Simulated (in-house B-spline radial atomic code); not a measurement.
# Lr⁸³⁺: excited configurations in jj coupling

Wanted: excitation energies of Lr⁸³⁺ as differences of total energies (ΔSCF).

The numbers are computed with in-house B-spline radial atomic code version 1 (Dirac-Hartree-Fock, average of configuration, Fermi nucleus, basis-set limit), except any that are marked as measured or tabulated.

**1. The system**

| Property | Result |
| --- | --- |
| element | lawrencium (Z = 103) |
| charge | +83 |
| electrons | 20 |
| configuration | 1s2 2s2 2p6 3s2 3p6 3d-2 |
| Hamiltonian | Dirac-Coulomb |
| nucleus | Fermi, rms radius 5.947 fm |

In configurations, a minus sign after the shell means j = l − 1/2 and a plus sign j = l + 1/2; the count of electrons follows.

The run's settings:

```ini
Z = 103
electrons = 20.0
configuration = 1s2 2s2 2p6 3s2 3p6 3d-2
hamiltonian = dirac
method = hf
spin_polarised = False
nucleus = fermi
rms_radius = 5.946506266393366
mass_number = 266
atomic_mass = 266.119874
speed_of_light = 137.035999084
```

From the earlier run of the reference: total energy -28953.769312 hartree. Levels, eight at most:

```csv
orbital,occupation,energy (eV),<r> (bohr)
1s1/2,2,-161746.3,0.01143
2s1/2,2,-37672.3,0.04673
2p1/2,2,-36763.0,0.03714
2p3/2,4,-29821.2,0.04866
3s1/2,2,-14563.1,0.1180
3p1/2,2,-14199.7,0.1095
3p3/2,4,-12339.8,0.1276
3d3/2,2,-11922.0,0.1081
```

**2. 1s2 2s2 2p6 3s2 3p-2 3p+3 3d+3**

Changes to the settings of step 1:

```diff
@@ -2,3 +2,3 @@
 electrons = 20.0
-configuration = 1s2 2s2 2p6 3s2 3p6 3d-2
+configuration = 1s2 2s2 2p6 3s2 3p-2 3p+3 3d+3
 hamiltonian = dirac
```

The program writes no log. Results of the run, from its result record (rounded, main fields):

```text
{
  "status": "converged",
  "iterations": 7,
  "energy [hartree]": {"total": -28897.480626, "kinetic": 40212.3443543, "nuclear": -71512.0154693, "coulomb": 2686.90810309, "exact_exchange": -284.717614013},
  "breit [hartree]": {"gaunt": 53.00667, "retardation": -4.925126, "frequency_dependence": -1.567937},
  "qed [hartree]": {"self_energy": 55.69878, "uehling": -16.9331, "wichmann_kroll": 1.009607},
  "recoil [hartree]": 0.03700361,
  "total_with_corrections [hartree]": -28811.1547288,
  "orbitals [hartree, bohr; first row names the columns]": [
    ["name", "occ", "eps", "<r>"],
    ["1s1/2", 2.0, -5945.7435, 0.011428],
    ["2s1/2", 2.0, -1384.7866, 0.046712],
    ["2p1/2", 2.0, -1351.1143, 0.037092],
    ["2p3/2", 4.0, -1096.6265, 0.048708],
    ["3s1/2", 2.0, -534.66556, 0.11802],
    ["3p1/2", 2.0, -520.5167, 0.10956],
    ["3p3/2", 3.0, -454.06864, 0.12744],
    ["3d5/2", 3.0, -424.30825, 0.11329]
  ],
  "sum_r [bohr^k]": {"-1": 694.6766, "1": 1.562636, "2": 0.182193},
  "energy_minus_base [hartree]": 56.2886858,
  "energy_minus_base_with_corrections [hartree]": 55.4432319
}
```

Run time: 0.28 s. Hardware: 1 thread, shared host.

energy_minus_base is the energy less that of the reference run.

**3. 1s2 2s2 2p6 3s2 3p-2 3p+3 3d-2 7p-1**

Changes to the settings of step 2:

```diff
@@ -2,3 +2,3 @@
 electrons = 20.0
-configuration = 1s2 2s2 2p6 3s2 3p-2 3p+3 3d+3
+configuration = 1s2 2s2 2p6 3s2 3p-2 3p+3 3d-2 7p-1
 hamiltonian = dirac
```

Result record:

```text
{
  "status": "converged",
  "iterations": 7,
  "energy [hartree]": {"total": -28581.44917, "kinetic": 39969.1682799, "nuclear": -70837.0732564, "coulomb": 2565.4862496, "exact_exchange": -279.030443003},
  "breit [hartree]": {"gaunt": 53.13711, "retardation": -4.846284, "frequency_dependence": -1.538628},
  "qed [hartree]": {"self_energy": 55.6506, "uehling": -16.94324, "wichmann_kroll": 1.010276},
  "recoil [hartree]": 0.03688963,
  "total_with_corrections [hartree]": -28494.9424379,
  "orbitals [hartree, bohr; first row names the columns]": [
    ["name", "occ", "eps", "<r>"],
    ["1s1/2", 2.0, -5952.4562, 0.011428],
    ["2s1/2", 2.0, -1391.5824, 0.046701],
    ["2p1/2", 2.0, -1358.612, 0.037113],
    ["2p3/2", 4.0, -1102.8545, 0.048662],
    ["3s1/2", 2.0, -539.92305, 0.11773],
    ["3p1/2", 2.0, -527.2481, 0.10918],
    ["3p3/2", 3.0, -458.52387, 0.12709],
    ["3d3/2", 2.0, -443.62776, 0.10772],
    ["7p1/2", 1.0, -81.10471, 0.76382]
  ],
  "sum_r [bohr^k]": {"-1": 688.1239, "1": 2.199479, "2": 0.8179678},
  "energy_minus_base [hartree]": 372.320142,
  "energy_minus_base_with_corrections [hartree]": 371.655523
}
```

Run time: 0.34 s. Hardware: 1 thread, shared host.

**4. Configuration 1s2 2s2 2p6 3s2 3p-2 3p+3 3d-1 3d+1 7d-1**

Changes to the settings of step 3:

```diff
@@ -2,3 +2,3 @@
 electrons = 20.0
-configuration = 1s2 2s2 2p6 3s2 3p-2 3p+3 3d-2 7p-1
+configuration = 1s2 2s2 2p6 3s2 3p-2 3p+3 3d-1 3d+1 7d-1
 hamiltonian = dirac
```

Result record:

```text
{
  "status": "converged",
  "iterations": 11,
  "energy [hartree]": {"total": -28562.2789263, "kinetic": 39908.8821365, "nuclear": -70750.6626808, "coulomb": 2555.30171453, "exact_exchange": -275.800096546},
  "breit [hartree]": {"gaunt": 52.80729, "retardation": -4.840658, "frequency_dependence": -1.550657},
  "qed [hartree]": {"self_energy": 55.66761, "uehling": -16.93927, "wichmann_kroll": 1.009976},
  "recoil [hartree]": 0.03693285,
  "total_with_corrections [hartree]": -28476.0876984,
  "orbitals [hartree, bohr; first row names the columns]": [
    ["name", "occ", "eps", "<r>"],
    ["1s1/2", 2.0, -5953.2185, 0.011428],
    ["2s1/2", 2.0, -1392.0913, 0.046695],
    ["2p1/2", 2.0, -1358.8871, 0.037096],
    ["2p3/2", 4.0, -1103.5547, 0.048663],
    ["3s1/2", 2.0, -540.12262, 0.1177],
    ["3p1/2", 2.0, -526.89958, 0.10919],
    ["3p3/2", 3.0, -458.92098, 0.12703],
    ["3d3/2", 1.0, -442.97848, 0.10859],
    ["3d5/2", 1.0, -430.03286, 0.11281],
    ["7d3/2", 1.0, -76.345968, 0.79589]
  ],
  "sum_r [bohr^k]": {"-1": 687.2849, "1": 2.237256, "2": 0.880034},
  "energy_minus_base [hartree]": 391.490385,
  "energy_minus_base_with_corrections [hartree]": 390.510262
}
```

Run time: 0.6 s. Hardware: 1 thread, shared host.

**5. Run with 1s2 2s2 2p6 3s2 3p6 3d-1 7d-1**

Changes to the settings of step 4:

```diff
@@ -2,3 +2,3 @@
 electrons = 20.0
-configuration = 1s2 2s2 2p6 3s2 3p-2 3p+3 3d-1 3d+1 7d-1
+configuration = 1s2 2s2 2p6 3s2 3p6 3d-1 7d-1
 hamiltonian = dirac
```

Result record:

```text
{
  "status": "converged",
  "iterations": 11,
  "energy [hartree]": {"total": -28591.3028084, "kinetic": 39969.2942727, "nuclear": -70832.9781144, "coulomb": 2555.94374749, "exact_exchange": -283.562714251},
  "breit [hartree]": {"gaunt": 53.29909, "retardation": -4.902732, "frequency_dependence": -1.637412},
  "qed [hartree]": {"self_energy": 55.79594, "uehling": -16.93984, "wichmann_kroll": 1.01018},
  "recoil [hartree]": 0.03715247,
  "total_with_corrections [hartree]": -28504.6404307,
  "orbitals [hartree, bohr; first row names the columns]": [
    ["name", "occ", "eps", "<r>"],
    ["1s1/2", 2.0, -5952.7387, 0.011429],
    ["2s1/2", 2.0, -1392.6577, 0.0467],
    ["2p1/2", 2.0, -1359.2413, 0.037111],
    ["2p3/2", 4.0, -1104.1523, 0.048621],
    ["3s1/2", 2.0, -540.96383, 0.11765],
    ["3p1/2", 2.0, -527.4697, 0.10914],
    ["3p3/2", 4.0, -459.04349, 0.12702],
    ["3d3/2", 1.0, -443.62722, 0.10849],
    ["7d3/2", 1.0, -76.369301, 0.79566]
  ],
  "sum_r [bohr^k]": {"-1": 688.0841, "1": 2.250806, "2": 0.8835724},
  "energy_minus_base [hartree]": 362.466503,
  "energy_minus_base_with_corrections [hartree]": 361.95753
}
```

It took 0.5 s on 1 thread, shared host.

Radial density 4πr²n(r) and radial functions P(r) = rR(r):

| r (bohr) | 4πr²n | 3d3/2 | 7d3/2 |
| --- | --- | --- | --- |
| 0.00121 | 53.31 | 0.0009 | 0.0003 |
| 0.00182 | 81.13 | 0.0022 | 0.0007 |
| 0.00274 | 115.6 | 0.0053 | 0.0016 |
| 0.00412 | 149.7 | 0.0131 | 0.0040 |
| 0.00619 | 169.8 | 0.0330 | 0.0100 |
| 0.00930 | 164.3 | 0.0837 | 0.0252 |
| 0.0140 | 146.2 | 0.2091 | 0.0622 |
| 0.0210 | 156.7 | 0.4937 | 0.1434 |
| 0.0316 | 188.4 | 1.0706 | 0.2940 |
| 0.0474 | 150.6 | 1.9877 | 0.4745 |
| 0.0713 | 86.23 | 2.9321 | 0.4462 |
| 0.107 | 93.99 | 3.0218 | -0.1659 |
| 0.161 | 46.45 | 1.8156 | -0.8241 |
| 0.242 | 3.727 | 0.5223 | 0.2305 |
| 0.363 | 0.2862 | 0.0667 | 0.5087 |
| 0.546 | 1.028 | -0.0463 | -1.0130 |
| 0.821 | 1.938 | 0.0643 | 1.3903 |
| 1.23 | 0.2706 | 0.0240 | 0.5196 |
| 1.85 | 5.464e-05 | 0.0003 | 0.0074 |
| 2.78 | 1.103e-11 | 0.0000 | 0.0000 |

Clear maxima of the radial density (full grid of the record): 0.0076, 0.032, 0.11, 0.55, 0.82 bohr.

X-ray form factor of the spherical density:

```
sinθ/λ (1/Å)  f (electrons)
           0         20.000
         0.1         19.936
         0.2         19.756
         0.3         19.495
         0.4         19.195
         0.6         18.633
         0.8         18.218
           1         17.859
         1.4         16.842
         1.8         15.561
         2.5         13.255
           4          8.997
           6          6.214
```

**6. 1s2 2s2 2p6 3s2 3p-2 3p+3 3d+2 6s1**

Changes to the settings of step 5:

```diff
@@ -2,3 +2,3 @@
 electrons = 20.0
-configuration = 1s2 2s2 2p6 3s2 3p6 3d-1 7d-1
+configuration = 1s2 2s2 2p6 3s2 3p-2 3p+3 3d+2 6s1
 hamiltonian = dirac
```

Result record:

```text
{
  "status": "converged",
  "iterations": 7,
  "energy [hartree]": {"total": -28587.386775, "kinetic": 39930.1135911, "nuclear": -70803.1477299, "coulomb": 2563.07973123, "exact_exchange": -277.432367369},
  "breit [hartree]": {"gaunt": 52.64639, "retardation": -4.844193, "frequency_dependence": -1.559108},
  "qed [hartree]": {"self_energy": 55.79375, "uehling": -16.97089, "wichmann_kroll": 1.011708},
  "recoil [hartree]": 0.03706852,
  "total_with_corrections [hartree]": -28501.2720628,
  "orbitals [hartree, bohr; first row names the columns]": [
    ["name", "occ", "eps", "<r>"],
    ["1s1/2", 2.0, -5953.029, 0.011428],
    ["2s1/2", 2.0, -1391.9112, 0.04669],
    ["2p1/2", 2.0, -1358.4151, 0.03708],
    ["2p3/2", 4.0, -1103.5619, 0.048667],
    ["3s1/2", 2.0, -539.70515, 0.11768],
    ["3p1/2", 2.0, -525.91825, 0.1092],
    ["3p3/2", 3.0, -458.68579, 0.12698],
    ["3d5/2", 2.0, -429.66587, 0.11277],
    ["6s1/2", 1.0, -114.14513, 0.55084]
  ],
  "sum_r [bohr^k]": {"-1": 687.7953, "1": 1.99614, "2": 0.5061468},
  "energy_minus_base [hartree]": 366.382537,
  "energy_minus_base_with_corrections [hartree]": 365.325898
}
```

It took 0.33 s on 1 thread, shared host.

**7. Configuration 1s2 2s2 2p6 3s2 3p6 3d-1 3d+1**

Changes to the settings of step 6:

```diff
@@ -2,3 +2,3 @@
 electrons = 20.0
-configuration = 1s2 2s2 2p6 3s2 3p-2 3p+3 3d+2 6s1
+configuration = 1s2 2s2 2p6 3s2 3p6 3d-1 3d+1
 hamiltonian = dirac
```

Result record:

```text
{
  "status": "converged",
  "iterations": 7,
  "energy [hartree]": {"total": -28940.4985594, "kinetic": 40314.0656918, "nuclear": -71655.2728298, "coulomb": 2688.71556746, "exact_exchange": -288.006988964},
  "breit [hartree]": {"gaunt": 53.64536, "retardation": -4.989501, "frequency_dependence": -1.644499},
  "qed [hartree]": {"self_energy": 55.79635, "uehling": -16.93268, "wichmann_kroll": 1.009755},
  "recoil [hartree]": 0.0372008,
  "total_with_corrections [hartree]": -28853.5765633,
  "orbitals [hartree, bohr; first row names the columns]": [
    ["name", "occ", "eps", "<r>"],
    ["1s1/2", 2.0, -5944.6605, 0.011429],
    ["2s1/2", 2.0, -1384.8866, 0.046721],
    ["2p1/2", 2.0, -1351.2357, 0.037124],
    ["2p3/2", 4.0, -1096.5615, 0.048664],
    ["3s1/2", 2.0, -535.34216, 0.11799],
    ["3p1/2", 2.0, -521.45579, 0.10951],
    ["3p3/2", 4.0, -453.83199, 0.12749],
    ["3d3/2", 1.0, -438.21068, 0.1081],
    ["3d5/2", 1.0, -424.84376, 0.11326]
  ],
  "sum_r [bohr^k]": {"-1": 696.0673, "1": 1.571529, "2": 0.1850261},
  "energy_minus_base [hartree]": 13.2707523,
  "energy_minus_base_with_corrections [hartree]": 13.0213974
}
```

Wall time 0.33 s (1 thread, shared host).

**8. 1s2 2s2 2p6 3s2 3p6 3d+2**

Changes to the settings of step 7:

```diff
@@ -2,3 +2,3 @@
 electrons = 20.0
-configuration = 1s2 2s2 2p6 3s2 3p6 3d-1 3d+1
+configuration = 1s2 2s2 2p6 3s2 3p6 3d+2
 hamiltonian = dirac
```

Result record:

```text
{
  "status": "converged",
  "iterations": 7,
  "energy [hartree]": {"total": -28927.3725368, "kinetic": 40273.3523796, "nuclear": -71595.0962043, "coulomb": 2683.99072255, "exact_exchange": -289.619434626},
  "breit [hartree]": {"gaunt": 53.4483, "retardation": -4.987439, "frequency_dependence": -1.654227},
  "qed [hartree]": {"self_energy": 55.82658, "uehling": -16.93365, "wichmann_kroll": 1.009808},
  "recoil [hartree]": 0.03722062,
  "total_with_corrections [hartree]": -28840.6259412,
  "orbitals [hartree, bohr; first row names the columns]": [
    ["name", "occ", "eps", "<r>"],
    ["1s1/2", 2.0, -5945.2542, 0.011429],
    ["2s1/2", 2.0, -1385.3413, 0.046717],
    ["2p1/2", 2.0, -1351.4554, 0.037107],
    ["2p3/2", 4.0, -1097.2134, 0.048666],
    ["3s1/2", 2.0, -535.49939, 0.11797],
    ["3p1/2", 2.0, -521.07988, 0.10951],
    ["3p3/2", 4.0, -454.18552, 0.12743],
    ["3d5/2", 2.0, -425.07251, 0.11322]
  ],
  "sum_r [bohr^k]": {"-1": 695.4831, "1": 1.576276, "2": 0.1861291},
  "energy_minus_base [hartree]": 26.396775,
  "energy_minus_base_with_corrections [hartree]": 25.9720194
}
```

Run time: 0.26 s. Hardware: 1 thread, shared host.

**9. Energies above the reference**

| net move | configuration | energy above the reference (eV) | with Breit, QED, recoil (eV) | largest <r> (bohr) |
| --- | --- | --- | --- | --- |
| 3d3/2 → 3d5/2 | 1s2 2s2 2p6 3s2 3p6 3d-1 3d+1 | 361.12 | 354.33 | 0.127 |
| 2×3d3/2 → 2×3d5/2 | 1s2 2s2 2p6 3s2 3p6 3d+2 | 718.29 | 706.73 | 0.127 |
| 2×3d3/2, 3p3/2 → 3×3d5/2 | 1s2 2s2 2p6 3s2 3p-2 3p+3 3d+3 | 1531.69 | 1508.69 | 0.127 |
| 3d3/2 → 7d3/2 | 1s2 2s2 2p6 3s2 3p6 3d-1 7d-1 | 9863.22 | 9849.37 | 0.796 |
| 2×3d3/2, 3p3/2 → 2×3d5/2, 6s | 1s2 2s2 2p6 3s2 3p-2 3p+3 3d+2 6s1 | 9969.78 | 9941.02 | 0.551 |
| 3p3/2 → 7p1/2 | 1s2 2s2 2p6 3s2 3p-2 3p+3 3d-2 7p-1 | 10131.3 | 10113.3 | 0.764 |
| 3d3/2, 3p3/2 → 3d5/2, 7d3/2 | 1s2 2s2 2p6 3s2 3p-2 3p+3 3d-1 3d+1 7d-1 | 10653.0 | 10626.3 | 0.796 |

**Reading.** The lowest of them is 3d3/2 → 3d5/2 at 361.12 eV and the highest 3d3/2, 3p3/2 → 3d5/2, 7d3/2 at 10653.0 eV. Two partly filled shells share a symmetry and can mix in the average, which may lower the energy, for: 3d3/2 → 7d3/2; 3d3/2, 3p3/2 → 3d5/2, 7d3/2. These are averages over configurations, without correlation, not spectroscopic levels.
